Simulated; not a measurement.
# Ga4AsP3: further runs on a relaxed guess, part 2 of 3

The task, for Ga4AsP3: compute bands, density of states and charges, tighten the relaxation and test it by its phonons.

DFT PBE, scalar-relativistic, plane waves, PAW.

### Step 4. Tight relaxation for the response runs, on the response runs' mesh and smearing

Contents of input.yaml:

```yaml
crystal:
  lattice:
    - [3.934294, 0.0, 0.0]
    - [0.0, 3.934958, 5.564202]
    - [0.0, -3.934958, 5.564202]
  atoms:
    - { symbol: Ga, position: [0.0, 0.995069, 0.995069] }
    - { symbol: Ga, position: [0.5, 0.507261, 0.997126] }
    - { symbol: Ga, position: [0.5, 0.997126, 0.507261] }
    - { symbol: Ga, position: [0.0, 0.500293, 0.500293] }
    - { symbol: P, position: [0.0, 0.624873, 0.125141] }
    - { symbol: P, position: [0.0, 0.125141, 0.624873] }
    - { symbol: P, position: [0.5, 0.625048, 0.625048] }
    - { symbol: As, position: [0.5, 0.125189, 0.125189] }
basis:
  ecutwfc: 420
kpoints:
  mp_grid: { grid: [8, 4, 4] }
hamiltonian:
  xc: pbe
scf:
  occupations: { method: fixed }
output:
  forces: true
  stress: true
  eigenvalues: true
relax:
  adjacent_minimum: "off"
  f_tol: 0.001
  max_steps: 60
  cell: { stress_tol: 0.01 }
```

On the command line:

```bash
> dft run input.yaml --threads 4 --pin off --max-ram 8192MiB --backend cpu --events-out ev --progress --plain --runs-dir out
```

Output:

```text
Warning: RAYON_NUM_THREADS=4 ignored (pool sized by the plan → 4); use --threads N
Engine: dft, x86_64-unknown-linux-gnu
Pseudopotentials: kind: paw
Pseudopotential: Ga, paw, valence charge 13, recommended cutoff 420 eV (normal), Ga.paw
Pseudopotential: P, paw, valence charge 5, recommended cutoff 420 eV (normal), P.paw
Pseudopotential: As, paw, valence charge 15, recommended cutoff 420 eV (normal), As.paw
Functional definition: PBE
  parameter kappa = 0.804
  parameter beta = 0.06672455060314922
  exchange = pbe_x(kappa = kappa, mu = beta*pi^2/3)
  correlation = pbe_c(beta = beta)
Crystal: 8 atoms, lattice volume = 172.282 Å³
Basis set: ecut = 420 eV, 3379 PW (Γ), exchange–correlation on 54×96×96 points (8 copies of the dense FFT grid, shifted against one another)
Bands: 50, of which v1, the nominal top of the filled ones, is band 41 counted from 1 (40 counted from 0)
Symmetry: 4 space group operations
Space group: Amm2 (ITA 38), of the structure as read, at distance tolerance 5.6e-5 Å
k-points: 35 of 128 (time reversal used)
Non-local potential: Ga, projectors of the file, l = 0: 2, l = 1: 2, l = 2: 3, l = 3: 1
Non-local potential: P, projectors of the file, l = 0: 2, l = 1: 2, l = 2: 2
Non-local potential: As, projectors of the file, l = 0: 2, l = 1: 2, l = 2: 3, l = 3: 1
PAW form: soft (Blöchl's): semilocal exchange-correlation on the pseudo side does not see the compensation charge
PAW one-centre angular grid: Ga, 590 points (default); XC on 64 Gauss nodes
PAW one-centre angular grid: P, 110 points (default); XC on 64 Gauss nodes
PAW one-centre angular grid: As, 590 points (default); XC on 64 Gauss nodes
Initial density: superposition of atomic densities (neutral atoms: chi_scale 0, normalization atom), corrected by the library's trained network
Initial wavefunctions: pseudopotential atomic-orbital guess
Functional: x = pbe(κ = 0.804, μ = 0.2195149727645171), c = pbe(β = 0.06672455060314922)
SCF iter   1: F=—  HF=-22258.477708 eV  |F-HF|=—  |Δ(HF+E_count)|=         —  Δρ=1.53e-3  dr2=7.15e-3  ethr=1.77e-3  ⟨swp⟩=5.5  Hψ=5939  notcnv=0  defer=194
preconditioner: auto → Resta (q_TF=auto, 2.411 Å⁻¹)  ε∞=3.9  [insulator: Δε(μ)=1.105 eV  Ē_g=13.978 eV  n_scr=36 (ndim 8)  ℏωp=24.0 eV  f_vac=0.031  ε∞_Penn≈3.9]
SCF iter   2: F=—  HF=-22258.470719 eV  |F-HF|=—  |Δ(HF+E_count)|=   6.99e-3  Δρ=1.01e-3  dr2=2.08e-3  ethr=8.72e-6  ⟨swp⟩=3.0  Hψ=3546  notcnv=0  defer=245
SCF iter   3: F=—  HF=-22258.470559 eV  |F-HF|=—  |Δ(HF+E_count)|=   1.60e-4  Δρ=4.49e-4  dr2=6.09e-4  ethr=2.53e-6  ⟨swp⟩=2.0  Hψ=2963  notcnv=0  defer=245
SCF iter   4: F=—  HF=-22258.470715 eV  |F-HF|=—  |Δ(HF+E_count)|=   1.57e-4  Δρ=1.76e-4  dr2=6.82e-5  ethr=7.42e-7  ⟨swp⟩=2.0  Hψ=2241  notcnv=0  defer=244
SCF iter   5: F=—  HF=-22258.470781 eV  |F-HF|=—  |Δ(HF+E_count)|=   6.56e-5  Δρ=4.42e-5  dr2=4.40e-6  ethr=8.31e-8  ⟨swp⟩=2.0  Hψ=2897  notcnv=0  defer=229
SCF iter   6: F=—  HF=-22258.470790 eV  |F-HF|=—  |Δ(HF+E_count)|=   9.03e-6  Δρ=1.27e-5  dr2=2.41e-7  ethr=5.36e-9  ⟨swp⟩=2.3  Hψ=3091  notcnv=0  defer=239
SCF iter   7: F=-22258.470790 eV  HF=-22258.470790 eV  |F-HF|=2.72e-8  |Δ(HF+E_count)|=   1.85e-8  Δρ=5.44e-6  dr2=4.24e-8  ethr=1.22e-10  ⟨swp⟩=14.3  Hψ=10082  notcnv=0
SCF 1 converged in 7 iterations: F = -22258.470790 eV  dr2 = 4.24e-8
relax step   1: F+E_penalty+E_count = -22258.47078986 eV  Δ(F+E_penalty+E_count) = +0.000e0 eV  max|allowed force component| = 8.064e-3 eV/Å  Δτ_max = 0.0000 Å  P = +0.008 GPa  Ω = 172.282 Å³  (7 SCF iters, dr2 threshold 1.00e-7 eV, accepted)
Crystal: 8 atoms, lattice volume = 172.297 Å³
Initial density: handed on by an earlier stage of this run
Initial wavefunctions: those handed on with the density
iter 1 solved again at ethr=5.53e-10 eV; its pass at ethr=3.10e-3 eV (dr2=4.53e-7 eV) is discarded
SCF iter   1: F=—  HF=-22258.470801 eV  |F-HF|=—  |Δ(HF+E_count)|=         —  Δρ=2.50e-5  dr2=4.72e-7  ethr=5.53e-10  ⟨swp⟩=3.0  Hψ=6666  notcnv=0  defer=71
preconditioner: auto → Resta (q_TF=auto, 2.411 Å⁻¹)  ε∞=4.0  [insulator: Δε(μ)=1.104 eV  Ē_g=13.960 eV  n_scr=36 (ndim 8)  ℏωp=24.0 eV  f_vac=0.025  ε∞_Penn≈4.0]
SCF iter   2: F=—  HF=-22258.470794 eV  |F-HF|=—  |Δ(HF+E_count)|=   7.33e-6  Δρ=1.26e-5  dr2=1.33e-7  ethr=5.53e-10  ⟨swp⟩=2.2  Hψ=2985  notcnv=0  defer=71
SCF iter   3: F=—  HF=-22258.470794 eV  |F-HF|=—  |Δ(HF+E_count)|=   4.04e-8  Δρ=3.92e-6  dr2=2.19e-8  ethr=1.62e-10  ⟨swp⟩=2.0  Hψ=2850  notcnv=0  defer=71
SCF iter   4: F=-22258.470794 eV  HF=-22258.470794 eV  |F-HF|=2.63e-9  |Δ(HF+E_count)|=   4.46e-9  Δρ=1.29e-6  dr2=3.38e-9  ethr=4.96e-12  ⟨swp⟩=7.3  Hψ=9966  notcnv=0
SCF 2 converged in 4 iterations: F = -22258.470794 eV  dr2 = 3.38e-9
relax step   2: F+E_penalty+E_count = -22258.47079416 eV  Δ(F+E_penalty+E_count) = -4.296e-6 eV  max|allowed force component| = 3.010e-3 eV/Å  Δτ_max = 0.0004 Å  P = +0.002 GPa  Ω = 172.297 Å³  energy of the carried Pulay correction = -3.381e-6 eV  (4 SCF iters, dr2 threshold 4.06e-9 eV, accepted)
Crystal: 8 atoms, lattice volume = 172.301 Å³
iter 1 solved again at ethr=2.18e-10 eV; its pass at ethr=3.10e-3 eV (dr2=1.78e-7 eV) is discarded
SCF iter   1: F=—  HF=-22258.470802 eV  |F-HF|=—  |Δ(HF+E_count)|=         —  Δρ=1.41e-5  dr2=2.72e-7  ethr=2.18e-10  ⟨swp⟩=3.0  Hψ=6701  notcnv=0
SCF iter   2: F=—  HF=-22258.470795 eV  |F-HF|=—  |Δ(HF+E_count)|=   7.38e-6  Δρ=7.21e-6  dr2=7.19e-8  ethr=2.18e-10  ⟨swp⟩=2.7  Hψ=2914  notcnv=0
SCF iter   3: F=—  HF=-22258.470795 eV  |F-HF|=—  |Δ(HF+E_count)|=   6.94e-9  Δρ=9.97e-7  dr2=1.51e-9  ethr=8.77e-11  ⟨swp⟩=2.0  Hψ=2892  notcnv=0
SCF iter   4: F=—  HF=-22258.470795 eV  |F-HF|=—  |Δ(HF+E_count)|=  8.95e-10  Δρ=5.69e-7  dr2=4.56e-10  ethr=1.00e-12  ⟨swp⟩=9.0  Hψ=8848  notcnv=0
SCF iter   5: F=-22258.470795 eV  HF=-22258.470795 eV  |F-HF|=4.37e-11  |Δ(HF+E_count)|=  3.53e-10  Δρ=1.38e-7  dr2=4.25e-11  ethr=1.00e-12  ⟨swp⟩=4.7  Hψ=6273  notcnv=0
SCF 3 converged in 5 iterations: F = -22258.470795 eV  dr2 = 4.25e-11
relax step   3: F+E_penalty+E_count = -22258.47079476 eV  Δ(F+E_penalty+E_count) = -6.085e-7 eV  max|allowed force component| = 2.179e-4 eV/Å  Δτ_max = 0.0002 Å  P = +0.000 GPa  Ω = 172.301 Å³  energy of the carried Pulay correction = -4.417e-6 eV  (5 SCF iters, dr2 threshold 5.66e-10 eV, accepted)
Initial wavefunctions: pseudopotential atomic-orbital guess (no wavefunctions were taken with the density)
iter 1 solved again at ethr=4.38e-7 eV; its pass at ethr=3.10e-3 eV (dr2=3.59e-4 eV) is discarded
SCF iter   1: F=—  HF=-22258.470804 eV  |F-HF|=—  |Δ(HF+E_count)|=         —  Δρ=2.10e-6  dr2=4.51e-9  ethr=4.38e-7  ⟨swp⟩=3.1  Hψ=9961  notcnv=0  defer=244
eigensolver tolerance schedule: the retry pair's looser diagonalisation over-reported the residual by 79741.66 of it (diagonalisation noise at an unbounded share of the residual, at the tolerance the schedule requests for it); recorded, not acted on — ethr = c·dr2/N_el stays at c = 1.0e-1
preconditioner: auto → Resta (q_TF=auto, 2.411 Å⁻¹)  ε∞=4.0  [insulator: Δε(μ)=1.104 eV  Ē_g=13.970 eV  n_scr=36 (ndim 8)  ℏωp=24.0 eV  f_vac=0.025  ε∞_Penn≈4.0]
SCF iter   2: F=—  HF=-22258.470798 eV  |F-HF|=—  |Δ(HF+E_count)|=   5.94e-6  Δρ=1.98e-6  dr2=4.11e-9  ethr=5.50e-12  ⟨swp⟩=4.1  Hψ=4865  notcnv=0  defer=229
SCF iter   3: F=—  HF=-22258.470798 eV  |F-HF|=—  |Δ(HF+E_count)|=   2.98e-9  Δρ=1.02e-6  dr2=1.04e-9  ethr=5.01e-12  ⟨swp⟩=2.0  Hψ=2373  notcnv=0  defer=229
SCF iter   4: F=—  HF=-22258.470798 eV  |F-HF|=—  |Δ(HF+E_count)|=  4.29e-10  Δρ=6.50e-7  dr2=4.18e-10  ethr=1.27e-12  ⟨swp⟩=2.0  Hψ=2364  notcnv=0  defer=229
SCF iter   5: F=—  HF=-22258.470798 eV  |F-HF|=—  |Δ(HF+E_count)|=  1.75e-10  Δρ=1.97e-7  dr2=3.40e-11  ethr=1.00e-12  ⟨swp⟩=2.0  Hψ=2485  notcnv=0  defer=229
SCF iter   6: F=-22258.470798 eV  HF=-22258.470798 eV  |F-HF|=7.28e-12  |Δ(HF+E_count)|=  1.46e-11  Δρ=5.36e-8  dr2=2.90e-12  ethr=1.00e-12  ⟨swp⟩=14.9  Hψ=11354  notcnv=0
SCF 4 converged in 6 iterations: F = -22258.470798 eV  dr2 = 2.90e-12
relax step   4: F+E_penalty+E_count = -22258.47079828 eV  Δ(F+E_penalty+E_count) = -3.512e-6 eV  max|allowed force component| = 2.180e-4 eV/Å  Δτ_max = 0.0000 Å  P = +0.000 GPa  Ω = 172.301 Å³  stress off target by 2.85e-3 GPa  SCF on the basis re-selected at this cell (its energy is not comparable with the rows above)  (6 SCF iters)
basis re-selected at this cell: Δ(F+E_penalty+E_count) = -3.512e-6 eV, ΔP = +0.000 GPa vs the last step (what re-selecting the basis moved, of the pressure what is left beyond the Pulay correction that the steps carried, after the strain that the cell walked since its last selection, with what the two solves' SCF thresholds leave and, on support functions, any second-order correction that the steps lacked; it is no measure of the basis error at this ecutwfc). This SCF's stress stands 2.85e-3 GPa from its target on what of the cell is left free (relax.cell.stress_tol is 1.00e-2 GPa) and its largest allowed force component is 2.18e-4 eV/Å (relax.f_tol is 1.00e-3 eV/Å): within both
SCF converged after 6 iterations
Free energy (F): -22258.470798 eV
Harris-Foulkes:  -22258.470798 eV  (|F-HF|=7.28e-12)
Internal energy: -22258.470798 eV  (E = F + TS)
E sigma→0 (E₀):  -22258.470798 eV
Fermi energy:    7.027531 eV
--- Per-component energies (eV) ---
  E_band       = -519.174941
  E_kinetic    = 774.189422
  E_local      = -10995.645659  (includes V_loc(G=0)·N_el)
  E_nonlocal   = 1130.669189
  E_hartree    = 5250.780645
  E_xc         = -538.670781
  E_vxc        = -491.758130  (∫ρ·V_xc dr)
  E_paw        = -11500.214646  (= ΣΔE_a)
  E_vpaw       = -1438.190455  (= ΣTr[D̂ρ^β])
  E_aug_tail   = -0.000443  (compensation charges beyond the density's cutoff)
  E_ewald      = -6379.578525
  E_smearing   = -0.000000  (= −TS)
  E_closure    = -0.000000  (closes the sum)
  Σ components = -22258.470798   (vs F -22258.470798, Δ=0.00e0)
--- Forces (eV/Å), atoms counted from 1 ---
  atom   1  Ga     0.00000000     0.00000000     0.00008416
  atom   2  Ga    -0.00000000     0.00007392    -0.00005657
  atom   3  Ga    -0.00000000    -0.00007392    -0.00005657
  atom   4  Ga     0.00000000    -0.00000000     0.00014103
  atom   5  P      0.00000000     0.00006607    -0.00000906
  atom   6  P      0.00000000    -0.00006607    -0.00000906
  atom   7  P      0.00000000     0.00000000     0.00012402
  atom   8  As     0.00000000     0.00000000    -0.00021796
  max |Σ_I F_I| component: 4.52e-9 eV/Å
--- Stress (GPa, compression-positive) ---
        0.002850       0.000000       0.000000
        0.000000      -0.002316       0.000000
        0.000000       0.000000      -0.000359
  P = ⅓ Tr σ = 0.0001 GPa (0.001 kbar)
--- Band table (eV; the first three rows and the last of 35) ---
  k-point 0: bands = ["-27.8286", "-27.8260", "-27.8259", "-27.8187", "-27.8157", "-7.7240", "-7.6930", "-7.6605", "-7.6475", "-7.6156", "-7.5964", "-7.5924", "-7.5912", "-7.5674", "-7.5644", "-7.5545", "-7.5245", "-7.5171", "-7.5127", "-7.5126", "-7.4980", "-7.4905", "-7.4753", "-7.4325", "-7.4228", "-5.3529", "-3.5441", "-3.3918", "-2.6429", "0.3227", "0.4709", "0.5675", "4.3684", "4.3756", "5.7288", "5.8563", "5.8587", "5.9936", "6.9716", "6.9832", "7.0275", "8.1311", "8.3505", "8.3589", "8.6308", "8.7654", "10.7817", "10.8066", "10.8094", "11.5581"]
  k-point 1: bands = ["-27.8286", "-27.8260", "-27.8259", "-27.8187", "-27.8157", "-7.7199", "-7.6911", "-7.6556", "-7.6461", "-7.6161", "-7.5982", "-7.5916", "-7.5893", "-7.5718", "-7.5642", "-7.5556", "-7.5247", "-7.5182", "-7.5139", "-7.5111", "-7.4997", "-7.4944", "-7.4774", "-7.4333", "-7.4233", "-5.1661", "-3.9065", "-3.3839", "-2.8259", "0.6126", "0.7002", "1.3052", "3.9467", "4.5306", "4.8695", "5.2847", "5.5352", "5.9643", "6.0044", "6.7668", "6.8160", "8.4538", "8.8103", "9.0106", "9.3276", "9.7586", "11.1107", "11.1375", "11.2173", "11.4577"]
  k-point 2: bands = ["-27.8286", "-27.8260", "-27.8259", "-27.8187", "-27.8157", "-7.7153", "-7.6893", "-7.6504", "-7.6447", "-7.6162", "-7.5991", "-7.5937", "-7.5869", "-7.5754", "-7.5654", "-7.5559", "-7.5264", "-7.5178", "-7.5142", "-7.5082", "-7.5025", "-7.4993", "-7.4796", "-7.4342", "-7.4238", "-4.7042", "-4.5592", "-3.2168", "-3.0948", "0.8802", "0.9627", "3.0088", "3.1350", "3.8176", "3.9165", "4.8951", "5.0780", "6.1653", "6.1656", "6.4723", "6.5379", "8.6924", "8.9059", "9.2456", "9.4798", "11.4964", "11.5146", "11.6467", "11.7276", "11.7501"]
  k-point 34: bands = ["-27.8286", "-27.8265", "-27.8250", "-27.8177", "-27.8161", "-7.7314", "-7.7117", "-7.6767", "-7.6517", "-7.6087", "-7.6026", "-7.5934", "-7.5821", "-7.5821", "-7.5611", "-7.5368", "-7.5231", "-7.5170", "-7.5124", "-7.5010", "-7.4939", "-7.4789", "-7.4788", "-7.4331", "-7.4249", "-3.5627", "-3.3904", "-2.7203", "-2.5652", "0.3203", "0.3399", "0.4534", "0.5933", "4.3292", "4.3751", "4.3854", "4.4276", "5.7249", "5.8768", "5.9199", "6.0446", "8.3159", "8.3360", "8.5008", "8.7531", "8.7631", "8.7991", "11.5456", "11.6206", "11.7009"]
--- Relaxed structure (3 steps of the walk, 3 accepted, 1 SCFs on fresh bases) ---
  F+E_penalty+E_count = -22258.47079828 eV   max|allowed force component| = 2.180e-4 eV/Å   (the final SCF, on the basis selected at the relaxed cell)
  cell:  # Å, volume = 172.3014 Å³
    - [3.9341249713718063, 0.0, 0.0]
    - [0.0, 3.9354909492033623, 5.564316106391377]
    - [0.0, -3.9354909492033623, 5.564316106391377]
  atoms:
    - { symbol: Ga, position: [-1.2238091156807523e-35, 0.9950699118136886, 0.9950699118136886] }
    - { symbol: Ga, position: [0.5, 0.5072586662673191, 0.9971697242535584] }
    - { symbol: Ga, position: [0.5, 0.9971697242535584, 0.5072586662673191] }
    - { symbol: Ga, position: [-1.2238091156807523e-35, 0.5003403091805583, 0.5003403091805583] }
    - { symbol: P, position: [3.671427347042257e-35, 0.6248441006210131, 0.12511294137494475] }
    - { symbol: P, position: [3.671427347042257e-35, 0.12511294137494475, 0.6248441006210131] }
    - { symbol: P, position: [0.5, 0.6250267452884023, 0.6250267452884023] }
    - { symbol: As, position: [0.5, 0.1251776012005145, 0.1251776012005145] }
```

Run time: 39 s. Hardware: 4 threads of Intel Xeon Platinum 8175M at 2.50GHz (Skylake/Cascade Lake), shared host; peak memory 0.68 GiB.

Step by step:

```
step  E - E(step 1) (eV/cell)  largest force component (eV/Å)  pressure (GPa)  volume (Å³)
   1                   0.0000                          0.0081            0.01       172.28
   2                   0.0000                          0.0030            0.00       172.30
   3                   0.0000                          0.0002            0.00       172.30
   4                   0.0000                          0.0002            0.00       172.30
```

Step 1 is the start. Step 4 repeats the geometry before it on a plane-wave basis chosen anew for that cell, so its energy need not be comparable with the rows above.

Lengths and angles in the start's conventional setting:

|  | before | after | change |
| --- | --- | --- | --- |
| a (Å) | 3.934 | 3.934 | 0.0 % |
| b (Å) | 7.870 | 7.871 | 0.0 % |
| c (Å) | 11.128 | 11.129 | 0.0 % |
| volume (Å³/atom) | 21.54 | 21.54 | 0.0 % |
| shortest distance (Å) | 2.379 | 2.380 | 0.0 % |
| space group (0.01 Å) | Amm2 | Amm2 | same |

Forces and stress were held to the start's 4 operations: a distortion of lower symmetry was not tested.

[end of part 2 of 3]
